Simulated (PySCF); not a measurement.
# ClGeH5OSi: core binding energies at several levels of theory, part 3 of 3

PySCF 2.14.0. Atoms count from 0. Earlier steps stand in the parts before.

### 10 Core holes by ΔSCF: SCAN, non-relativistic

Job settings and geometry (Å):

```
{"job": {"kind": "xps", "x2c": false}, "charge": 0, "multiplicity": 1}
Cl     1.287882     1.993030    -0.581339
Si     1.584025     0.020862     0.009175
O      0.135685    -0.654027     0.369768
Ge    -1.581193    -0.247300     0.072284
H      2.455008     0.032964     1.212157
H      2.238149    -0.681734    -1.126430
H     -1.916845     1.030151     0.856043
H     -2.363647    -1.458688     0.594256
H     -1.779862    -0.050591    -1.439586
```

Level: delta-SCF UKS SCAN, pcX-2 on the ionised atom, pcseg-1 elsewhere, non-relativistic.

What it wrote:

```text
ground state, core basis on atom 0 (Cl), 144 functions
  cycle   1  E = -2904.65352130  |g| = 8.75e-01
  cycle   2  E = -2904.21457958  |g| = 1.64e+00
  cycle   3  E = -2904.74782649  |g| = 2.69e-01
  cycle   4  E = -2904.76037105  |g| = 1.42e-01
  cycle   5  E = -2904.76446598  |g| = 1.65e-02
  cycle   6  E = -2904.76451227  |g| = 5.81e-03
  cycle   7  E = -2904.76452116  |g| = 1.31e-03
  cycle   8  E = -2904.76452079  |g| = 2.76e-04
  E(ground) = -2904.91538800 Eh
hole in Cl 1s of atom 0
  cycle   1  E = -2799.94983834  |g| = 5.42e+00
  cycle   2  E = -2800.49608525  |g| = 2.10e+00
  cycle   3  E = -2800.91774797  |g| = 7.81e-01
  cycle   4  E = -2801.04408987  |g| = 5.73e-01
  cycle   5  E = -2801.16743276  |g| = 1.58e-01
  cycle   6  E = -2801.17727895  |g| = 2.14e-02
  cycle   7  E = -2801.17741717  |g| = 1.23e-02
  cycle   8  E = -2801.17748609  |g| = 2.35e-03
  cycle   9  E = -2801.17749092  |g| = 3.63e-04
  E(ion) = -2801.33819604 Eh   <S^2> = 0.7521   hole on atom = 1.000   binding energy = 2818.479 eV
hole in Cl 2p of atom 0
  cycle   1  E = -2896.70603550  |g| = 1.69e+00
  cycle   2  E = -2896.76321847  |g| = 1.21e+00
  cycle   3  E = -2897.10713872  |g| = 3.62e-01
  cycle   4  E = -2897.13878171  |g| = 2.57e-01
  cycle   5  E = -2897.16375553  |g| = 3.69e-02
  cycle   6  E = -2897.16442350  |g| = 5.84e-03
  cycle   7  E = -2897.16444733  |g| = 1.89e-03
  cycle   8  E = -2897.16445154  |g| = 4.59e-04
  E(ion) = -2897.32568776 Eh   <S^2> = 0.7516   hole on atom = 1.001   binding energy = 206.526 eV
  2p3/2 = 205.947 eV   2p1/2 = 207.573 eV
ground state, core basis on atom 1 (Si), 144 functions
  cycle   1  E = -2904.78663716  |g| = 4.55e-02
  cycle   2  E = -2904.78649770  |g| = 4.60e-02
  cycle   3  E = -2904.78700763  |g| = 1.27e-02
  cycle   4  E = -2904.78702853  |g| = 7.47e-03
  cycle   5  E = -2904.78704225  |g| = 1.49e-03
  cycle   6  E = -2904.78704281  |g| = 1.34e-04
  E(ground) = -2904.91605285 Eh
hole in Si 1s of atom 1
  cycle   1  E = -2835.97244117  |g| = 4.32e+00
  cycle   2  E = -2835.77076683  |g| = 2.28e+00
  cycle   3  E = -2836.42453201  |g| = 9.69e-01
  cycle   4  E = -2836.95808939  |g| = 3.37e-01
  cycle   5  E = -2837.01093602  |g| = 1.29e-01
  cycle   6  E = -2837.01531078  |g| = 8.09e-02
  cycle   7  E = -2837.01789671  |g| = 1.90e-02
  cycle   8  E = -2837.01813020  |g| = 3.79e-03
  cycle   9  E = -2837.01814159  |g| = 1.01e-03
  cycle  10  E = -2837.01814377  |g| = 2.98e-04
  E(ion) = -2837.15259585 Eh   <S^2> = 0.7523   hole on atom = 1.000   binding energy = 1843.938 eV
hole in Si 2p of atom 1
  cycle   1  E = -2900.46662680  |g| = 1.23e+00
  cycle   2  E = -2900.16510300  |g| = 1.25e+00
  cycle   3  E = -2900.69277209  |g| = 3.93e-01
  cycle   4  E = -2900.78222296  |g| = 1.09e-01
  cycle   5  E = -2900.78528041  |g| = 7.53e-02
  cycle   6  E = -2900.78751748  |g| = 2.23e-02
  cycle   7  E = -2900.78775695  |g| = 4.60e-03
  cycle   8  E = -2900.78777058  |g| = 9.92e-04
  cycle   9  E = -2900.78777204  |g| = 2.44e-04
  E(ion) = -2900.92626921 Eh   <S^2> = 0.7516   hole on atom = 1.003   binding energy = 108.568 eV
  2p3/2 = 108.302 eV   2p1/2 = 108.923 eV
ground state, core basis on atom 2 (O), 133 functions
  cycle   1  E = -2904.77358663  |g| = 8.07e-02
  cycle   2  E = -2904.77072698  |g| = 1.41e-01
  cycle   3  E = -2904.77431924  |g| = 2.09e-02
  cycle   4  E = -2904.77438660  |g| = 4.32e-03
  cycle   5  E = -2904.77439517  |g| = 7.70e-04
  cycle   6  E = -2904.77439511  |g| = 1.47e-04
  E(ground) = -2904.93985185 Eh
hole in O 1s of atom 2
  cycle   1  E = -2884.18118204  |g| = 2.23e+00
  cycle   2  E = -2883.59782912  |g| = 2.26e+00
  cycle   3  E = -2884.95102845  |g| = 4.31e-01
  cycle   4  E = -2884.99605101  |g| = 2.02e-01
  cycle   5  E = -2885.02162520  |g| = 5.42e-02
  cycle   6  E = -2885.02338120  |g| = 9.03e-03
  cycle   7  E = -2885.02342142  |g| = 2.45e-03
  cycle   8  E = -2885.02342378  |g| = 7.93e-04
  cycle   9  E = -2885.02342309  |g| = 1.76e-04
  E(ion) = -2885.18977581 Eh   <S^2> = 0.7627   hole on atom = 1.000   binding energy = 537.427 eV
```

Wall time 17 s (1 thread of Arm Neoverse V1, shared host); peak memory 0.41 GiB.

Binding energies by hole, beside the orbital energy of the ground state; the difference holds orbital relaxation and, for a density functional, its self-interaction error:

```
       hole  stands for                   environment  ΔSCF (eV; 2p as the shell's mean)  −ε (eV)   ⟨S²⟩
Cl1s on Cl0         Cl0         chlorine bonded to Si                            2818.48   2753.5  0.752
Cl2p on Cl0         Cl0         chlorine bonded to Si                             206.49    193.3  0.752
Si1s on Si1         Si1  silicon bonded to Cl, O, 2 H                            1843.94   1790.7  0.752
Si2p on Si1         Si1  silicon bonded to Cl, O, 2 H                             108.51     97.6  0.752
  O1s on O2          O2       oxygen bonded to Ge, Si                             537.43    516.4  0.763
```

With the spin-orbit splitting: Cl0 2p3/2 205.95, 2p1/2 207.57 eV; Si1 2p3/2 108.30, 2p1/2 108.92 eV. The table gives each 2p level as the mean over the whole 2p shell (two parts 2p3/2, one part 2p1/2), which differs a little from the single hole in the log.

### 11 What came out

The summary covers parts 1 to 3.

```
                                           quantity                 value
                                        point group                    C1
               rotational constants (main isotopes)  5.35, 1.24, 1.03 GHz
                  Cl1s binding energies, SCAN/pcX-2        Cl0 2828.51 eV
                  Cl2p binding energies, SCAN/pcX-2         Cl0 206.48 eV
                  Si1s binding energies, SCAN/pcX-2        Si1 1848.27 eV
                  Si2p binding energies, SCAN/pcX-2         Si1 108.45 eV
                   O1s binding energies, SCAN/pcX-2          O2 537.78 eV
                 Cl1s binding energies, B3LYP/pcX-2        Cl0 2826.07 eV
                 Cl2p binding energies, B3LYP/pcX-2         Cl0 206.06 eV
                 Si1s binding energies, B3LYP/pcX-2        Si1 1846.91 eV
                 Si2p binding energies, B3LYP/pcX-2         Si1 108.39 eV
                  O1s binding energies, B3LYP/pcX-2          O2 537.50 eV
                  Cl1s binding energies, PBE0/pcX-2        Cl0 2825.46 eV
                  Cl2p binding energies, PBE0/pcX-2         Cl0 205.88 eV
                  Si1s binding energies, PBE0/pcX-2        Si1 1846.06 eV
                  Si2p binding energies, PBE0/pcX-2         Si1 108.06 eV
                   O1s binding energies, PBE0/pcX-2          O2 537.03 eV
                   Cl1s binding energies, PBE/pcX-2        Cl0 2823.96 eV
                   Cl2p binding energies, PBE/pcX-2         Cl0 205.41 eV
                   Si1s binding energies, PBE/pcX-2        Si1 1844.80 eV
                   Si2p binding energies, PBE/pcX-2         Si1 107.63 eV
                    O1s binding energies, PBE/pcX-2          O2 536.76 eV
                    Cl1s binding energies, HF/pcX-2        Cl0 2829.56 eV
                    Cl2p binding energies, HF/pcX-2         Cl0 206.01 eV
                    Si1s binding energies, HF/pcX-2        Si1 1849.41 eV
                    Si2p binding energies, HF/pcX-2         Si1 108.08 eV
                     O1s binding energies, HF/pcX-2          O2 537.03 eV
                  Cl1s binding energies, SCAN/pcX-1        Cl0 2828.53 eV
                  Cl2p binding energies, SCAN/pcX-1         Cl0 206.58 eV
                  Si1s binding energies, SCAN/pcX-1        Si1 1848.44 eV
                  Si2p binding energies, SCAN/pcX-1         Si1 108.74 eV
                   O1s binding energies, SCAN/pcX-1          O2 537.97 eV
              Cl1s binding energies, SCAN/def2-TZVP        Cl0 2832.68 eV
              Cl2p binding energies, SCAN/def2-TZVP         Cl0 207.04 eV
              Si1s binding energies, SCAN/def2-TZVP        Si1 1852.12 eV
              Si2p binding energies, SCAN/def2-TZVP         Si1 108.69 eV
               O1s binding energies, SCAN/def2-TZVP          O2 538.55 eV
Cl1s binding energies, SCAN/pcX-2, non-relativistic        Cl0 2818.48 eV
Cl2p binding energies, SCAN/pcX-2, non-relativistic         Cl0 206.49 eV
Si1s binding energies, SCAN/pcX-2, non-relativistic        Si1 1843.94 eV
Si2p binding energies, SCAN/pcX-2, non-relativistic         Si1 108.51 eV
 O1s binding energies, SCAN/pcX-2, non-relativistic          O2 537.43 eV
```

In words: Single values in the summary come from the first run of each kind that ended normally (SCAN/pcX-2), which need not be the best level. Relaxing lowered the energy by 0.334 eV in 12 steps; the close pair that moved most is Cl0–Si1, from 1.982 to 2.080 Å.
